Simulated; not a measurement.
**Mo: a trial structure relaxed**

Where does Mo go from the start given, lonsdaleite type (P6_3/mmc, No. 194)?

Method: DFT PBEsol, scalar-relativistic, plane waves, PAW.

### Step 1. The structure to begin with

Symmetry: P6_3/mmc, No. 194, hexagonal system. Conventional cell: a = 3.564 Å, b = 3.564 Å, c = 5.880 Å, α = 90.00°, β = 90.00°, γ = 120.00°. Around Mo (site symmetry 3m) lie 4 Mo at 2.18 to 2.20 Å.

As a file:

```cif
data_structure
_symmetry_space_group_name_H-M 'P 1'
_symmetry_Int_Tables_number 1
_cell_length_a 3.5636
_cell_length_b 3.5636
_cell_length_c 5.8800
_cell_angle_alpha 90.000
_cell_angle_beta 90.000
_cell_angle_gamma 120.000
_cell_volume 64.67
loop_
_atom_site_label
_atom_site_type_symbol
_atom_site_fract_x
_atom_site_fract_y
_atom_site_fract_z
_atom_site_occupancy
Mo1 Mo 0.33333 0.66667 0.43750 1
Mo2 Mo 0.66667 0.33333 0.93750 1
Mo3 Mo 0.66667 0.33333 0.56250 1
Mo4 Mo 0.33333 0.66667 0.06250 1
```

### Step 2. Quick check of gap, pressure and forces

Input file input.yaml:

```yaml
crystal:
  lattice:
    - [3.5636301557, 0.0, 0.0]
    - [-1.7818150778, 3.0861942445, 0.0]
    - [0.0, 0.0, 5.8799897569]
  atoms:
    - { symbol: Mo, position: [0.3333333333, 0.6666666667, 0.4375] }
    - { symbol: Mo, position: [0.6666666667, 0.3333333333, 0.9375] }
    - { symbol: Mo, position: [0.6666666667, 0.3333333333, 0.5625] }
    - { symbol: Mo, position: [0.3333333333, 0.6666666667, 0.0625] }
basis:
  ecutwfc: 420
kpoints:
  mp_grid: { grid: [6, 6, 4] }
hamiltonian:
  xc: pbesol
scf:
  occupations: { method: gaussian, width: 0.1 }
  lower_state_search: "off"
output:
  forces: true
  stress: true
  eigenvalues: true
```

The log of the run, cut to the lines that bear on the results:

```text
Warning: RAYON_NUM_THREADS=1 ignored (pool sized by the plan → 1); use --threads N
[...]
Pseudopotentials: kind: paw
Pseudopotential: Mo, paw, valence charge 14, recommended cutoff 420 eV (normal), Mo.paw
Functional definition: PBEsol
[...]
Crystal: 4 atoms, lattice volume = 64.668 Å³
Basis set: ecut = 420 eV, 1273 PW (Γ), exchange–correlation on 48×48×80 points (8 copies of the dense FFT grid, shifted against one another)
Bands: 34, of which v1, the nominal top of the filled ones, is band 28 counted from 1 (27 counted from 0)
Symmetry: 24 space group operations
Space group: P63/mmc (ITA 194), of the structure as read, at distance tolerance 4.0e-5 Å
k-points: 21 of 144
[...]
SCF converged after 6 iterations
Free energy (F): -19576.686109 eV
[...]
E sigma→0 (E₀):  -19576.678921 eV
Entropy (-TS):   -0.014376 eV (-3.594 meV/atom)
Fermi energy:    19.821610 eV
[...]
--- Forces (eV/Å), atoms counted from 1 ---
  atom   1  Mo    -0.00000000     0.00000000    -1.61636564
  atom   2  Mo     0.00000000    -0.00000000    -1.61636564
  atom   3  Mo     0.00000000    -0.00000000     1.61636564
  atom   4  Mo     0.00000000     0.00000000     1.61636564
[...]
--- Stress (GPa, compression-positive) ---
       70.936346      -0.000000      -0.000000
        0.000000      70.936346      -0.000000
       -0.000000      -0.000000      68.680966
  P = ⅓ Tr σ = 70.1846 GPa (701.846 kbar)
--- Band table (eV; the first three rows and the last of 21) ---
[...]
```

Run time: 2 s. Hardware: 1 thread of an x86-64 CPU, shared host; peak memory 0.46 GiB.

The probe gives pressure 70.2 GPa, largest force 1.62 eV/Å, gap on this mesh none (metal). With stress or forces this large, a rough relaxation on a coarse mesh goes ahead of the careful one.

(Continued in part 2 of 4.)
